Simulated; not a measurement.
# SrPtS6: one candidate structure, part 3 of 3

Where does SrPtS6 go from the start given, KAsF6 type (R-3m, No. 166)?

DFT PBE, scalar-relativistic, plane waves, PAW. The steps go on from the part before.

**6. Relaxation repeated from the new cell**

Contents of input.yaml:

```yaml
crystal:
  lattice:
    - [3.9485905389, 2.2797198106, 3.1429250143]
    - [-3.9485905389, 2.2797198106, 3.1429250143]
    - [0.0, -4.5594396211, 3.1429250143]
  atoms:
    - { symbol: Sr, position: [0.5, 0.5, 0.5] }
    - { symbol: Pt, position: [0.0, 0.0, 0.0] }
    - { symbol: S, position: [0.3010068261, 0.3010068261, 0.9535708375] }
    - { symbol: S, position: [0.9535708375, 0.3010068261, 0.3010068261] }
    - { symbol: S, position: [0.3010068261, 0.9535708375, 0.3010068261] }
    - { symbol: S, position: [0.0464291625, 0.6989931739, 0.6989931739] }
    - { symbol: S, position: [0.6989931739, 0.6989931739, 0.0464291625] }
    - { symbol: S, position: [0.6989931739, 0.0464291625, 0.6989931739] }
basis:
  ecutwfc: 420
kpoints:
  mp_grid: { grid: [6, 6, 6] }
hamiltonian:
  xc: pbe
scf:
  occupations: { method: gaussian, width: 0.1 }
output:
  forces: true
  stress: true
  eigenvalues: true
relax:
  adjacent_minimum: "off"
  f_tol: 0.01
  max_steps: 80
  cell: { stress_tol: 0.05 }
```

Launch:

```bash
> dft run input.yaml --threads 1 --pin off --max-ram 2560MiB --backend cpu --events-out ev --progress --plain --runs-dir out
```

What it wrote:

```text
Warning: RAYON_NUM_THREADS=1 ignored (pool sized by the plan → 1); use --threads N
Engine: dft, aarch64-unknown-linux-gnu
Pseudopotentials: kind: paw
Pseudopotential: Sr, paw, valence charge 10, recommended cutoff 420 eV (normal), Sr.paw
Pseudopotential: Pt, paw, valence charge 18, recommended cutoff 420 eV (normal), Pt.paw
Pseudopotential: S, paw, valence charge 6, recommended cutoff 420 eV (normal), S.paw
Functional definition: PBE
  parameter kappa = 0.804
  parameter beta = 0.06672455060314922
  exchange = pbe_x(kappa = kappa, mu = beta*pi^2/3)
  correlation = pbe_c(beta = beta)
Crystal: 8 atoms, lattice volume = 169.750 Å³
Basis set: ecut = 420 eV, 3305 PW (Γ), exchange–correlation on 80×80×80 points (8 copies of the dense FFT grid, shifted against one another)
Bands: 40, of which v1, the nominal top of the filled ones, is band 32 counted from 1 (31 counted from 0)
Symmetry: 12 space group operations
Space group: R-3m (ITA 166), of the structure as read, at distance tolerance 5.5e-5 Å
k-points: 32 of 216
Non-local potential: Sr, projectors of the file, l = 0: 3, l = 1: 2, l = 2: 2
Non-local potential: Pt, projectors of the file, l = 0: 3, l = 1: 2, l = 2: 2, l = 3: 1
Non-local potential: S, projectors of the file, l = 0: 2, l = 1: 2, l = 2: 2
PAW form: soft (Blöchl's): semilocal exchange-correlation on the pseudo side does not see the compensation charge
PAW one-centre angular grid: Sr, 110 points (default); XC on 64 Gauss nodes
PAW one-centre angular grid: Pt, 590 points (default); XC on 64 Gauss nodes
PAW one-centre angular grid: S, 110 points (default); XC on 64 Gauss nodes
Initial density: superposition of atomic densities (neutral atoms: chi_scale 0, normalization atom), corrected by the library's trained network
Initial wavefunctions: pseudopotential atomic-orbital guess
Functional: x = pbe(κ = 0.804, μ = 0.2195149727645171), c = pbe(β = 0.06672455060314922)
SCF iter   1: F=—  HF=-21480.871711 eV  |F-HF|=—  |Δ(HF+E_count)|=         —  Δρ=5.00e-3  dr2=4.83e-2  ethr=1.77e-3  ⟨swp⟩=9.9  Hψ=6631  notcnv=0
preconditioner: auto → Kerker (q_TF=auto, 2.319 Å⁻¹)  [metal: Δε(μ)=0.036 eV  Ē_g=9.462 eV  σ=0.100 eV  W_gap=0.20  n_scr=32 (ndim 8)  ℏωp=20.9 eV  f_vac=0.000  D(μ)=3.57/eV (n_scr^D=18)]
SCF iter   2: F=—  HF=-21480.870360 eV  |F-HF|=—  |Δ(HF+E_count)|=   1.35e-3  Δρ=2.75e-3  dr2=1.38e-2  ethr=7.55e-5  ⟨swp⟩=2.0  Hψ=1929  notcnv=0
SCF iter   3: F=—  HF=-21480.868937 eV  |F-HF|=—  |Δ(HF+E_count)|=   1.42e-3  Δρ=4.83e-4  dr2=6.48e-4  ethr=2.16e-5  ⟨swp⟩=2.1  Hψ=1700  notcnv=0
SCF iter   4: F=—  HF=-21480.868925 eV  |F-HF|=—  |Δ(HF+E_count)|=   1.12e-5  Δρ=1.74e-4  dr2=7.41e-5  ethr=1.01e-6  ⟨swp⟩=2.2  Hψ=1862  notcnv=0
SCF iter   5: F=—  HF=-21480.869565 eV  |F-HF|=—  |Δ(HF+E_count)|=   6.39e-4  Δρ=3.60e-5  dr2=2.38e-6  ethr=1.16e-7  ⟨swp⟩=2.0  Hψ=1941  notcnv=0
SCF iter   6: F=—  HF=-21480.869566 eV  |F-HF|=—  |Δ(HF+E_count)|=   1.50e-6  Δρ=9.73e-6  dr2=1.93e-7  ethr=3.72e-9  ⟨swp⟩=2.2  Hψ=2015  notcnv=0
SCF iter   7: F=-21480.869566 eV  HF=-21480.869566 eV  |F-HF|=3.32e-9  |Δ(HF+E_count)|=   1.26e-7  Δρ=2.25e-6  dr2=1.16e-8  ethr=1.56e-10  ⟨swp⟩=10.6  Hψ=5704  notcnv=0
SCF 1 converged in 7 iterations: F = -21480.869566 eV  dr2 = 1.16e-8
relax step   1: F+E_penalty+E_count = -21480.86956649 eV  Δ(F+E_penalty+E_count) = +0.000e0 eV  max|allowed force component| = 1.684e-2 eV/Å  Δτ_max = 0.0000 Å  P = +0.012 GPa  Ω = 169.750 Å³  (7 SCF iters, dr2 threshold 1.00e-7 eV, accepted)
Crystal: 8 atoms, lattice volume = 169.953 Å³
Basis set: ecut = 420 eV, 3329 PW (Γ), exchange–correlation on 80×80×80 points (8 copies of the dense FFT grid, shifted against one another)
Initial density: handed on by an earlier stage of this run
Initial wavefunctions: those handed on with the density
iter 1 solved again at ethr=5.83e-7 eV; its pass at ethr=3.10e-3 eV (dr2=3.73e-4 eV) is discarded
SCF iter   1: F=—  HF=-21480.869541 eV  |F-HF|=—  |Δ(HF+E_count)|=         —  Δρ=5.24e-4  dr2=3.48e-4  ethr=5.83e-7  ⟨swp⟩=2.0  Hψ=6272  notcnv=0
preconditioner: auto → Kerker (q_TF=auto, 2.318 Å⁻¹)  [metal: Δε(μ)=0.022 eV  Ē_g=9.451 eV  σ=0.100 eV  W_gap=0.12  n_scr=32 (ndim 8)  ℏωp=20.9 eV  f_vac=0.000  D(μ)=3.84/eV (n_scr^D=26)]
SCF iter   2: F=—  HF=-21480.869492 eV  |F-HF|=—  |Δ(HF+E_count)|=   4.91e-5  Δρ=2.76e-4  dr2=9.84e-5  ethr=5.44e-7  ⟨swp⟩=1.0  Hψ=1280  notcnv=0
SCF iter   3: F=—  HF=-21480.870157 eV  |F-HF|=—  |Δ(HF+E_count)|=   6.64e-4  Δρ=4.48e-5  dr2=4.96e-6  ethr=1.54e-7  ⟨swp⟩=1.0  Hψ=1304  notcnv=0
SCF iter   4: F=—  HF=-21480.870150 eV  |F-HF|=—  |Δ(HF+E_count)|=   7.03e-6  Δρ=1.40e-5  dr2=5.80e-7  ethr=7.75e-9  ⟨swp⟩=2.2  Hψ=1958  notcnv=0
SCF iter   5: F=—  HF=-21480.870150 eV  |F-HF|=—  |Δ(HF+E_count)|=   9.05e-8  Δρ=4.16e-6  dr2=4.87e-8  ethr=9.07e-10  ⟨swp⟩=2.0  Hψ=2152  notcnv=0
SCF iter   6: F=-21480.870150 eV  HF=-21480.870150 eV  |F-HF|=2.78e-9  |Δ(HF+E_count)|=  8.22e-10  Δρ=1.16e-6  dr2=6.32e-9  ethr=2.77e-11  ⟨swp⟩=6.3  Hψ=5129  notcnv=0
SCF 2 converged in 6 iterations: F = -21480.870150 eV  dr2 = 6.32e-9
relax step   2: F+E_penalty+E_count = -21480.87014980 eV  Δ(F+E_penalty+E_count) = -5.833e-4 eV  max|allowed force component| = 2.265e-2 eV/Å  Δτ_max = 0.0064 Å  P = +0.022 GPa  Ω = 169.953 Å³  energy of the carried Pulay correction = -1.658e-5 eV  (6 SCF iters, dr2 threshold 1.77e-8 eV, accepted)
Crystal: 8 atoms, lattice volume = 169.952 Å³
iter 1 solved again at ethr=3.45e-6 eV; its pass at ethr=3.10e-3 eV (dr2=2.21e-3 eV) is discarded
SCF iter   1: F=—  HF=-21480.870768 eV  |F-HF|=—  |Δ(HF+E_count)|=         —  Δρ=1.17e-3  dr2=2.21e-3  ethr=3.45e-6  ⟨swp⟩=3.0  Hψ=6265  notcnv=0
preconditioner: auto → Kerker (q_TF=auto, 2.318 Å⁻¹)  [metal: Δε(μ)=0.021 eV  Ē_g=9.440 eV  σ=0.100 eV  W_gap=0.12  n_scr=32 (ndim 8)  ℏωp=20.9 eV  f_vac=0.000  D(μ)=4.22/eV (n_scr^D=26)]
SCF iter   2: F=—  HF=-21480.870412 eV  |F-HF|=—  |Δ(HF+E_count)|=   3.57e-4  Δρ=5.88e-4  dr2=6.26e-4  ethr=3.45e-6  ⟨swp⟩=1.0  Hψ=1280  notcnv=0
SCF iter   3: F=—  HF=-21480.870256 eV  |F-HF|=—  |Δ(HF+E_count)|=   1.56e-4  Δρ=9.37e-5  dr2=3.68e-5  ethr=9.78e-7  ⟨swp⟩=1.2  Hψ=1422  notcnv=0
SCF iter   4: F=—  HF=-21480.870967 eV  |F-HF|=—  |Δ(HF+E_count)|=   7.11e-4  Δρ=3.88e-5  dr2=6.48e-6  ethr=5.76e-8  ⟨swp⟩=2.4  Hψ=1707  notcnv=0
SCF iter   5: F=—  HF=-21480.870970 eV  |F-HF|=—  |Δ(HF+E_count)|=   3.00e-6  Δρ=1.49e-5  dr2=4.11e-7  ethr=1.01e-8  ⟨swp⟩=2.0  Hψ=1900  notcnv=0
SCF iter   6: F=—  HF=-21480.870970 eV  |F-HF|=—  |Δ(HF+E_count)|=   7.64e-8  Δρ=3.74e-6  dr2=5.14e-8  ethr=6.42e-10  ⟨swp⟩=2.1  Hψ=2094  notcnv=0
SCF iter   7: F=-21480.870970 eV  HF=-21480.870970 eV  |F-HF|=6.48e-10  |Δ(HF+E_count)|=   8.07e-9  Δρ=1.18e-6  dr2=4.92e-9  ethr=5.01e-11  ⟨swp⟩=6.9  Hψ=5171  notcnv=0
SCF 3 converged in 7 iterations: F = -21480.870970 eV  dr2 = 4.92e-9
relax step   3: F+E_penalty+E_count = -21480.87096987 eV  Δ(F+E_penalty+E_count) = -8.201e-4 eV  max|allowed force component| = 2.817e-3 eV/Å  Δτ_max = 0.0126 Å  P = +0.012 GPa  Ω = 169.952 Å³  energy of the carried Pulay correction = -1.650e-5 eV  (7 SCF iters, dr2 threshold 3.21e-8 eV, accepted)
Initial wavefunctions: pseudopotential atomic-orbital guess (no wavefunctions were taken with the density)
iter 1 solved again at ethr=1.88e-6 eV; its pass at ethr=3.10e-3 eV (dr2=1.20e-3 eV) is discarded
SCF iter   1: F=—  HF=-21480.870250 eV  |F-HF|=—  |Δ(HF+E_count)|=         —  Δρ=7.42e-6  dr2=9.95e-9  ethr=1.88e-6  ⟨swp⟩=3.1  Hψ=9611  notcnv=0
eigensolver tolerance schedule: the retry pair's looser diagonalisation over-reported the residual by 120832.58 of it (diagonalisation noise at an unbounded share of the residual, at the tolerance the schedule requests for it); recorded, not acted on — ethr = c·dr2/N_el stays at c = 1.0e-1
preconditioner: auto → Kerker (q_TF=auto, 2.318 Å⁻¹)  [metal: Δε(μ)=0.025 eV  Ē_g=9.441 eV  σ=0.100 eV  W_gap=0.14  n_scr=32 (ndim 8)  ℏωp=20.9 eV  f_vac=0.000  D(μ)=4.13/eV (n_scr^D=26)]
SCF iter   2: F=—  HF=-21480.870984 eV  |F-HF|=—  |Δ(HF+E_count)|=   7.35e-4  Δρ=3.79e-6  dr2=4.39e-9  ethr=1.55e-11  ⟨swp⟩=4.5  Hψ=4205  notcnv=0
SCF iter   3: F=—  HF=-21480.870985 eV  |F-HF|=—  |Δ(HF+E_count)|=   2.54e-7  Δρ=1.94e-6  dr2=2.03e-9  ethr=6.86e-12  ⟨swp⟩=1.0  Hψ=1280  notcnv=0
SCF iter   4: F=—  HF=-21480.870985 eV  |F-HF|=—  |Δ(HF+E_count)|=   8.04e-8  Δρ=4.05e-7  dr2=2.16e-10  ethr=3.17e-12  ⟨swp⟩=2.0  Hψ=1763  notcnv=0
iter 5 did not close the SCF: its close was put off for the readings that it lacked (scf_convergence_deferred on its scf_iter line)
SCF iter   5: F=-21480.870985 eV  HF=-21480.870985 eV  |F-HF|=5.82e-11  |Δ(HF+E_count)|=   2.85e-9  Δρ=1.14e-7  dr2=1.66e-11  ethr=1.00e-12  ⟨swp⟩=2.1  Hψ=2012  notcnv=0
SCF iter   6: F=-21480.870985 eV  HF=-21480.870985 eV  |F-HF|=3.64e-12  |Δ(HF+E_count)|=  6.18e-11  Δρ=4.82e-8  dr2=3.47e-12  ethr=1.00e-12  ⟨swp⟩=3.8  Hψ=4723  notcnv=0
SCF 4 converged in 6 iterations: F = -21480.870985 eV  dr2 = 3.47e-12
relax step   4: F+E_penalty+E_count = -21480.87098473 eV  Δ(F+E_penalty+E_count) = -1.486e-5 eV  max|allowed force component| = 2.811e-3 eV/Å  Δτ_max = 0.0000 Å  P = +0.012 GPa  Ω = 169.952 Å³  stress off target by 3.91e-2 GPa  SCF on the basis re-selected at this cell (its energy is not comparable with the rows above)  (6 SCF iters)
basis re-selected at this cell: Δ(F+E_penalty+E_count) = -1.486e-5 eV, ΔP = -0.000 GPa vs the last step (what re-selecting the basis moved, of the pressure what is left beyond the Pulay correction that the steps carried, after the strain that the cell walked since its last selection, with what the two solves' SCF thresholds leave and, on support functions, any second-order correction that the steps lacked; it is no measure of the basis error at this ecutwfc). This SCF's stress stands 3.91e-2 GPa from its target on what of the cell is left free (relax.cell.stress_tol is 5.00e-2 GPa) and its largest allowed force component is 2.81e-3 eV/Å (relax.f_tol is 1.00e-2 eV/Å): within both
SCF converged after 6 iterations
Free energy (F): -21480.870985 eV
Harris-Foulkes:  -21480.870985 eV  (|F-HF|=3.64e-12)
Internal energy: -21480.850323 eV  (E = F + TS)
E sigma→0 (E₀):  -21480.860654 eV
Entropy (-TS):   -0.020662 eV (-2.583 meV/atom)
Fermi energy:    7.604142 eV
--- Per-component energies (eV) ---
  E_band       = -466.148032
  E_kinetic    = 1511.538033
  E_local      = -4469.723271  (includes V_loc(G=0)·N_el)
  E_nonlocal   = 573.370911
  E_hartree    = 1629.723467
  E_xc         = -1012.838772
  E_vxc        = -983.083431  (∫ρ·V_xc dr)
  E_paw        = -15749.026994  (= ΣΔE_a)
  E_vpaw       = -357.697391  (= ΣTr[D̂ρ^β])
  E_aug_tail   = 0.000195  (compensation charges beyond the density's cutoff)
  E_ewald      = -3963.893890
  E_smearing   = -0.020662  (= −TS)
  E_closure    = 0.000000  (closes the sum)
  Σ components = -21480.870985   (vs F -21480.870985, Δ=0.00e0)
--- Forces (eV/Å), atoms counted from 1 ---
  atom   1  Sr     0.00000000     0.00000000    -0.00000000
  atom   2  Pt    -0.00000000    -0.00000000     0.00000000
  atom   3  S      0.00000000    -0.00010387    -0.00281113
  atom   4  S      0.00008996     0.00005194    -0.00281113
  atom   5  S     -0.00008996     0.00005194    -0.00281113
  atom   6  S     -0.00008996    -0.00005194     0.00281113
  atom   7  S     -0.00000000     0.00010387     0.00281113
  atom   8  S      0.00008996    -0.00005194     0.00281113
  max |Σ_I F_I| component: 3.12e-17 eV/Å
--- Stress (GPa, compression-positive) ---
        0.037555       0.000000      -0.000000
        0.000000       0.037555      -0.000000
       -0.000000      -0.000000      -0.039145
  P = ⅓ Tr σ = 0.0120 GPa (0.120 kbar)
--- Band table (eV; the first three rows and the last of 32) ---
  k-point 0: bands = ["-91.7450", "-46.2519", "-45.8085", "-45.8085", "-26.7233", "-8.8854", "-8.8854", "-8.7848", "-7.0527", "-5.1509", "-4.5694", "-4.5694", "-4.1740", "-4.1740", "0.5279", "1.8421", "1.8421", "2.8032", "2.8032", "3.0545", "4.4304", "4.4304", "4.5615", "4.9493", "5.4649", "5.7852", "5.8826", "5.8826", "5.9126", "5.9126", "6.4810", "6.4810", "8.3762", "8.3762", "8.5666", "8.5666", "9.6530", "11.8962", "13.3346", "13.5168"]
  k-point 1: bands = ["-91.7450", "-46.2519", "-45.8085", "-45.8085", "-26.7232", "-8.9033", "-8.8852", "-8.7876", "-6.9512", "-5.3130", "-4.5687", "-4.5082", "-4.2127", "-4.1729", "0.7188", "1.9138", "1.9576", "2.6213", "2.8798", "3.0205", "4.2203", "4.3467", "4.4929", "5.0998", "5.1944", "5.4467", "5.4787", "5.8523", "6.1353", "6.2781", "6.6694", "6.7063", "8.0769", "8.4336", "8.8396", "9.0175", "9.4428", "12.2873", "12.7747", "13.6259"]
  k-point 2: bands = ["-91.7450", "-46.2519", "-45.8085", "-45.8085", "-26.7231", "-8.9421", "-8.8848", "-8.7873", "-6.6905", "-5.6542", "-4.5676", "-4.5261", "-4.1803", "-4.1700", "1.0953", "2.1278", "2.1491", "2.5072", "2.9909", "3.0762", "3.7080", "3.9139", "4.2114", "4.6209", "5.0268", "5.3833", "5.5413", "6.0099", "6.3897", "6.5120", "7.0039", "7.0341", "7.5892", "8.5388", "8.8834", "9.2905", "9.9520", "12.1754", "13.1731", "13.5147"]
  k-point 31: bands = ["-91.7450", "-46.2519", "-45.8085", "-45.8085", "-26.7226", "-8.9427", "-8.9427", "-8.8114", "-6.0414", "-5.9955", "-4.8357", "-4.8357", "-4.0402", "-4.0402", "1.4841", "1.7164", "1.7164", "2.1679", "2.4936", "3.4818", "3.4818", "4.1299", "4.1299", "5.7356", "5.7711", "6.2905", "6.2905", "6.3463", "6.3535", "6.3535", "6.4365", "6.4365", "8.1775", "8.1775", "9.2588", "9.2588", "9.3405", "11.8981", "11.9155", "11.9155"]
--- Relaxed structure (3 steps of the walk, 3 accepted, 1 SCFs on fresh bases) ---
  F+E_penalty+E_count = -21480.87098473 eV   max|allowed force component| = 2.811e-3 eV/Å   (the final SCF, on the basis selected at the relaxed cell)
  cell:  # Å, volume = 169.9520 Å³
    - [3.9507946521009885, 2.2809923559201075, 3.1431614350305845]
    - [-3.9507946521009885, 2.2809923559201075, 3.1431614350305845]
    - [3.9648097129826473e-35, -4.561984711790211, 3.143161435066872]
  atoms:
    - { symbol: Sr, position: [0.5, 0.5, 0.5000000000000001] }
    - { symbol: Pt, position: [-6.212870527214323e-20, -7.585768225521144e-20, -6.899319376443394e-20] }
    - { symbol: S, position: [0.3004908968819906, 0.3004908968819906, 0.9502856693353243] }
    - { symbol: S, position: [0.9502856693353241, 0.3004908968819905, 0.3004908968819905] }
    - { symbol: S, position: [0.3004908968819905, 0.9502856693353241, 0.3004908968819905] }
    - { symbol: S, position: [0.049714330664676176, 0.6995091031180098, 0.69950910311801] }
    - { symbol: S, position: [0.6995091031180096, 0.6995091031180096, 0.049714330664676065] }
    - { symbol: S, position: [0.6995091031180098, 0.049714330664676176, 0.69950910311801] }
```

Run time: 44 s. Hardware: 1 thread of Arm Neoverse V2, shared host; peak memory 0.48 GiB.

Relaxation path:

```csv
step,energy from step 1 (eV/cell),largest force component (eV/Å),pressure (GPa),volume (Å³)
1,0.0000,0.0168,0.01,169.75
2,-0.0006,0.0227,0.02,169.95
3,-0.0014,0.0028,0.01,169.95
4,-0.0014,0.0028,0.01,169.95
```

Step 1 is the start. Step 4 repeats the geometry before it on a plane-wave basis chosen anew for that cell, so its energy need not be comparable with the rows above.

Lengths and angles in the start's conventional setting:

|  | before | after | change |
| --- | --- | --- | --- |
| a (Å) | 7.897 | 7.902 | +0.1 % |
| b (Å) | 7.897 | 7.902 | +0.1 % |
| c (Å) | 9.429 | 9.429 | 0.0 % |
| volume (Å³/atom) | 21.22 | 21.24 | +0.1 % |
| shortest distance (Å) | 2.358 | 2.357 | 0.0 % |
| space group (0.01 Å) | R-3m | R-3m | same |

The run keeps the 12 symmetry operations of the start, so it could not have lowered the symmetry.

**7. Results**

The summary covers parts 1 to 3. Changes of volume or cell count from the first structure of part 1.

Formation energies count from the elements, computed with the same settings in runs not shown here.

| quantity | value |
| --- | --- |
| cell (conventional) | a = 7.902 Å, b = 7.902 Å, c = 9.429 Å, α = 90.00°, β = 90.00°, γ = 120.00° |
| space group | R-3m (No. 166) |
| volume | 21.24 Å³/atom |
| gap on the mesh | none (metal) |
| formation energy from the elements | -0.158 eV/atom |

The space group stayed R-3m, and from the first guess the volume went from 20.18 to 21.24 Å³/atom. With -0.16 eV/atom it lies under the elements, which doesn't yet make it stable against other compounds of them. Spin-orbit coupling is left out, which matters for the bands of Pt.
